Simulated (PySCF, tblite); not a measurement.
**2-thiophenesulfonyl chloride (C4H3ClO2S2): geometry, infrared bands and NMR shifts**

Aim: predict the infrared bands and NMR shifts of 2-thiophenesulfonyl chloride (C4H3ClO2S2) (`O=S(=O)(Cl)c1cccs1`).

The runs use tblite 0.8.0 and PySCF 2.14.0, with density-fitted response routines of our own; the level of theory stands in each step. All values are computed, except where a source is named. Atoms count from 0, in the outputs and in this text.

### Step 1. The starting structure

12 atoms, charge 0, multiplicity 1; geometry from: force field or distance geometry start.

Bonds of the start (Å): O0–S1 1.46, S1–O2 1.44, S1–Cl3 2.04, S1–C4 1.77, C4–C5 1.39, C5–C6 1.43, C6–C7 1.38, C7–S8 1.71, S8–C4 1.71, C5–H9 1.08, C6–H10 1.08, C7–H11 1.07.

### Step 2. Relaxing the molecule with GFN2-xTB

The job: settings as JSON, then the geometry in Å.

```
{"job": {"kind": "relax", "xc": "GFN2-xTB", "basis": "xTB"}, "charge": 0, "multiplicity": 1}
O     -2.307200    -0.434200     1.803500
S     -2.131800    -0.075800     0.403300
O     -2.656700    -0.872700    -0.672600
Cl    -2.892600     1.806000     0.163200
C     -0.378000    -0.023000     0.140100
C      0.441400    -0.708700    -0.743100
C      1.813500    -0.322300    -0.615700
C      1.993600     0.643800     0.359800
S      0.515300     1.073200     1.101300
H      0.071500    -1.452700    -1.433000
H      2.623700    -0.739400    -1.198900
H      2.908500     1.105100     0.666000
```

The run is started by

```bash
OMP_NUM_THREADS=1 python probes_run.py task.json out
```

This one command runs all jobs of the session in turn.

What it wrote:

```text
step      E/eV     max force
  0    -795.56187    1.668
  1    -795.63554    1.144
  2    -795.66777    0.617
  3    -795.69211    0.554
  4    -795.70096    0.383
  5    -795.71162    0.371
  6    -795.72012    0.240
  7    -795.72685    0.227
  8    -795.73285    0.192
  9    -795.73621    0.138
 10    -795.73802    0.126
 11    -795.73934    0.095
 12    -795.74058    0.108
 13    -795.74155    0.106
 14    -795.74214    0.059
 15    -795.74251    0.065
 16    -795.74283    0.061
 17    -795.74314    0.075
 18    -795.74345    0.062
 19    -795.74376    0.045
 20    -795.74411    0.054
 21    -795.74461    0.092
 22    -795.74545    0.130
 23    -795.74678    0.137
 24    -795.74829    0.093
 25    -795.74938    0.086
 26    -795.75020    0.076
 27    -795.75104    0.084
 28    -795.75207    0.093
 29    -795.75317    0.085
 30    -795.75405    0.077
 31    -795.75471    0.063
 32    -795.75539    0.079
 33    -795.75617    0.070
 34    -795.75686    0.057
 35    -795.75732    0.063
 36    -795.75774    0.092
 37    -795.75830    0.088
 38    -795.75918    0.078
 39    -795.75987    0.069
 40    -795.76039    0.077
 41    -795.76101    0.079
 42    -795.76174    0.082
 43    -795.76259    0.084
 44    -795.76342    0.078
 45    -795.76442    0.097
 46    -795.76593    0.144
 47    -795.76698    0.193
 48    -795.76865    0.159
 49    -795.76979    0.103
 50    -795.77091    0.073
 51    -795.77139    0.065
 52    -795.77228    0.089
 53    -795.77277    0.069
 54    -795.77307    0.040
 55    -795.77323    0.043
 56    -795.77337    0.036
 57    -795.77351    0.042
 58    -795.77360    0.025
 59    -795.77364    0.016
 60    -795.77368    0.020
 61    -795.77373    0.033
 62    -795.77380    0.039
 63    -795.77388    0.029
 64    -795.77394    0.021
 65    -795.77399    0.020
 66    -795.77405    0.032
 67    -795.77415    0.041
 68    -795.77427    0.036
 69    -795.77437    0.030
 70    -795.77446    0.032
 71    -795.77454    0.026
 72    -795.77461    0.028
 73    -795.77466    0.020
 74    -795.77468    0.014
 75    -795.77469    0.010
 76    -795.77470    0.007
```

Hardware: 1 thread of Intel Xeon Platinum 8488C, shared host.

The steps of the relaxation: (not every step is listed)

```csv
step,energy from step 0 (eV),largest force (eV/Å)
0,0.0000,1.6685
1,-0.0737,1.1439
2,-0.1059,0.6169
3,-0.1302,0.5539
4,-0.1391,0.3830
5,-0.1498,0.3708
6,-0.1582,0.2400
7,-0.1650,0.2273
8,-0.1710,0.1918
14,-0.1803,0.0591
20,-0.1822,0.0542
26,-0.1883,0.0759
32,-0.1935,0.0790
38,-0.1973,0.0782
44,-0.2015,0.0778
50,-0.2090,0.0732
56,-0.2115,0.0356
62,-0.2119,0.0387
68,-0.2124,0.0357
71,-0.2127,0.0265
72,-0.2127,0.0285
73,-0.2128,0.0196
74,-0.2128,0.0139
75,-0.2128,0.0102
76,-0.2128,0.0073
```

Distances of close pairs at the start and the end, largest changes first:

```csv
bond,before (Å),after (Å),change (Å)
O0–S1,1.456,1.424,-0.032
S1–C4,1.774,1.748,-0.027
C4–C5,1.386,1.361,-0.026
C6–C7,1.385,1.363,-0.022
C5–C6,1.431,1.409,-0.022
S1–O2,1.438,1.424,-0.014
C7–S8,1.709,1.718,+0.009
C6–H10,1.082,1.074,-0.008
```

The next job starts from the end point, and lists it.

### Step 3. Infrared spectrum with GFN2-xTB

The job: settings as JSON, then the geometry in Å.

```
{"job": {"kind": "ir", "xc": "GFN2-xTB", "basis": "xTB"}, "charge": 0, "multiplicity": 1}
O     -2.379530    -0.022009     1.856509
S     -2.073451    -0.157208     0.471924
O     -2.608050    -1.244946    -0.276364
Cl    -2.706996     1.551032    -0.441579
C     -0.346968    -0.041381     0.227363
C      0.383980    -0.530299    -0.810895
C      1.748578    -0.204913    -0.674297
C      1.998251     0.522621     0.450609
S      0.581165     0.825859     1.372662
H     -0.045753    -1.098433    -1.614502
H      2.506178    -0.497559    -1.377611
H      2.943792     0.896549     0.790156
```

What it wrote:

```text
mode    cm-1     km/mol
  1      30.2      0.12
  2      72.9      0.32
  3      96.9      1.79
  4     226.7      6.11
  5     258.1      1.37
  6     297.4     11.82
  7     330.1     24.60
  8     346.0      6.76
  9     425.8      7.55
 10     505.6    128.98
 11     520.3    177.02
 12     535.8    134.60
 13     658.5     41.73
 14     742.0     11.35
 15     759.0     24.81
 16     827.3      4.90
 17     847.9     15.39
 18     853.1      0.21
 19     987.2     40.49
 20    1069.3      1.64
 21    1085.1     18.17
 22    1145.2    315.50
 23    1172.1     17.21
 24    1297.8    328.80
 25    1337.7      1.02
 26    1418.5     45.41
 27    1533.3     13.79
 28    3141.5      3.43
 29    3152.8      0.05
 30    3167.3      0.20
```

The strongest bands and the atoms that carry them (share of the mass-weighted mode):

```csv
cm⁻¹,km/mol,atoms
506,129.0,"S1 37 %, O0 25 %, O2 25 %"
520,177.0,"S1 36 %, C6 16 %, C5 11 %, C7 10 %"
536,134.6,"S1 23 %, C4 22 %, C5 15 %, C6 13 %"
658,41.7,"S8 37 %, C6 19 %, S1 11 %, C5 11 %"
987,40.5,"C4 52 %, H9 23 %"
1145,315.5,"O0 32 %, O2 31 %, S1 23 %"
1298,328.8,"S1 44 %, O2 28 %, O0 28 %"
1418,45.4,"C6 35 %, C7 23 %, C5 21 %, C4 19 %"
```

### Step 4. Nuclear shieldings: PBE0/pcSseg-1

Same as in step 3 but for these lines:

```diff
@@ -1,2 +1,2 @@
-{"job": {"kind": "ir", "xc": "GFN2-xTB", "basis": "xTB"}, "charge": 0, "multiplicity": 1}
+{"job": {"kind": "nmr", "xc": "PBE0", "basis": "pcSseg-1"}, "charge": 0, "multiplicity": 1}
 O     -2.379530    -0.022009     1.856509
```

Method: GIAO PBE0/pcSseg-1 NMR shielding, non-relativistic, gas phase.

What it wrote:

```text
coarse grid: 13248 points
cycle   1  E = -1559.9944346070  dE =  2.549e+00  |g| = 1.166e+00  |ddm| = 4.026e+00
cycle   2  E = -1559.1707253614  dE =  8.237e-01  |g| = 2.404e+00  |ddm| = 3.382e+00
cycle   3  E = -1560.2380289075  dE = -1.067e+00  |g| = 2.033e-01  |ddm| = 2.633e+00
cycle   4  E = -1560.2452630913  dE = -7.234e-03  |g| = 1.204e-01  |ddm| = 3.521e-01
cycle   5  E = -1560.2484907417  dE = -3.228e-03  |g| = 3.605e-02  |ddm| = 1.319e-01
cycle   6  E = -1560.2488037178  dE = -3.130e-04  |g| = 8.987e-03  |ddm| = 4.553e-02
cycle   7  E = -1560.2488227941  dE = -1.908e-05  |g| = 2.364e-03  |ddm| = 1.242e-02
cycle   8  E = -1560.2488239210  dE = -1.127e-06  |g| = 8.606e-04  |ddm| = 3.323e-03
final grid: 118608 points
cycle   9  E = -1560.3265995701  dE = -2.027e-05  |g| = 1.153e-02  |ddm| = 3.087e-02
cycle  10  E = -1560.3265491520  dE =  5.042e-05  |g| = 1.862e-02  |ddm| = 2.971e-02
cycle  11  E = -1560.3266268147  dE = -7.766e-05  |g| = 1.855e-03  |ddm| = 2.097e-02
cycle  12  E = -1560.3266274349  dE = -6.202e-07  |g| = 5.387e-04  |ddm| = 2.011e-03
cycle  13  E = -1560.3266274974  dE = -6.250e-08  |g| = 1.776e-04  |ddm| = 6.697e-04
cycle  14  E = -1560.3266275040  dE = -6.675e-09  |g| = 5.534e-05  |ddm| = 1.996e-04
cycle  15  E = -1560.3266275048  dE = -7.203e-10  |g| = 1.231e-05  |ddm| = 6.667e-05
converged SCF energy = -1560.3266275048

GIAO shielding tensors (ppm)
atom      isotropic    diamagn.    paramagn.     s11        s22        s33       span
  0 O       29.856     396.151    -366.295    -42.658     40.048     92.177    134.835
  1 S      195.302    1047.273    -851.971     10.490    146.059    429.358    418.868
  2 O       36.031     397.705    -361.675    -41.726     39.771    110.046    151.771
  3 Cl     280.145    1145.359    -865.214    -69.008    -46.644    956.086   1025.093
  4 C       29.842     274.015    -244.173    -21.101     21.386     89.240    110.341
  5 C       51.051     250.033    -198.982    -19.222     17.876    154.500    173.722
  6 C       54.796     253.943    -199.147    -24.708     38.029    151.066    175.774
  7 C       42.669     261.658    -218.989    -53.112     39.690    141.429    194.540
  8 S      261.667    1057.182    -795.515    115.289    256.937    412.776    297.487
  9 H       23.945      32.011      -8.066     20.522     23.618     27.694      7.172
 10 H       24.425      30.383      -5.958     21.005     24.815     27.456      6.451
 11 H       24.077      30.548      -6.471     21.184     24.179     26.867      5.683
```

Run time: 32 s. Hardware: 1 thread of Intel Xeon Platinum 8488C, shared host; peak memory 0.78 GiB.

The references, computed at this level on geometries of the same kind, shield at (ppm): 1H TMS 31.72, 13C TMS 186.9, 17O H2O 336.1, 33S CS2 504, 35Cl HCl 950. Their shielding less the atom's gives the shift. The references are single molecules in the gas phase, so shifts against H2O, NH3, PH3, H3PO4 or CFCl3 are not on the usual liquid scales and can be off by tens of ppm. Atoms listed in one row are averaged.

```csv
atoms,environment,σ (ppm),δ (ppm),δ scaled to CDCl3
C4,aromatic carbon bearing sulfur,29.8,157.1,142.6
C7,aromatic CH next to the ring sulfur,42.7,144.3,134.5
C5,aromatic CH,51.1,135.9,130.7
C6,aromatic CH,54.8,132.1,127.0
H9,hydrogen on an aromatic CH,23.94,7.77,7.43
H11,hydrogen on an aromatic CH next to the ring sulfur,24.08,7.64,7.31
H10,hydrogen on an aromatic CH,24.43,7.29,6.98
"O0, O2",S=O oxygen,32.9,303.1,–
S1,sulfonyl sulfur,195,308,–
S8,aromatic ring sulfur,262,242,–
Cl3,chlorine bonded to S,280,670,–
```

The scaled column applies a straight-line fit of computed shieldings to shifts measured in CDCl3, with any fitted terms for Cl, Br or S neighbours (root-mean-square error 0.16 ppm for H, 1.9 ppm for C).

Charges from the same density, by scheme (e):

```csv
atoms,Mulliken,IAO,Hirshfeld,ESP fit
"O0, O2",-0.46,-0.83,-0.28,-0.38
S1,1.10,2.01,0.51,0.79
Cl3,-0.12,-0.27,-0.08,-0.12
C4,-0.62,-0.44,-0.08,-0.16
C5,0.08,-0.14,-0.05,0.02
C6,-0.04,-0.18,-0.06,-0.31
C7,-0.25,-0.29,-0.06,-0.16
S8,0.41,0.42,0.15,0.12
```

Mayer bond orders: O0–S1 1.78, S1–O2 1.80, S1–Cl3 0.90, S1–C4 0.89, C4–C5 1.46, C5–C6 1.30, C6–C7 1.55, C7–S8 1.19, S8–C4 1.13.

Ring of atoms C4, C5, C6, C7, S8: NICS(0) -13.2, NICS(1) -11.5, NICS(1)zz -26.1 ppm (means of both faces).

### Step 5. Summary of results

| quantity | value |
| --- | --- |
| strongest single infrared mode (GFN2-xTB) | 1298 cm⁻¹, 329 km/mol |
| zero-point energy (GFN2-xTB) | 41.2 kcal/mol |
| 13C shifts against TMS (PBE0/pcSseg-1) | 157.1, 144.3, 135.9, 132.1 ppm |
| 1H shifts against TMS (PBE0/pcSseg-1) | 7.77, 7.64, 7.29 ppm |
| 17O shifts against H2O (PBE0/pcSseg-1, means over atoms taken as alike) | 303.1 ppm |
| 33S shifts against CS2 (PBE0/pcSseg-1) | 308, 242 ppm |
| 35Cl shifts against HCl (PBE0/pcSseg-1) | 670 ppm |

Relaxing lowered the energy by 0.213 eV in 76 steps; the close pair that moved most is O0–S1, from 1.456 to 1.424 Å. All 30 modes are real, so the xTB geometry is a minimum. The strongest single mode, at 1298 cm⁻¹, has its largest shares on S1, O2 and O0 (the list is cut at 3 atoms). GFN2-xTB is a fitted tight-binding method: band positions and strengths are rough. Its intensities can rank the bands wrongly. At PBE0/pcSseg-1: The largest span, 1025 ppm, is at Cl3, where the paramagnetic term is -865 ppm. NICS(1)zz of -26 ppm above the planar ring from C4 marks a diatropic (aromatic) ring current.
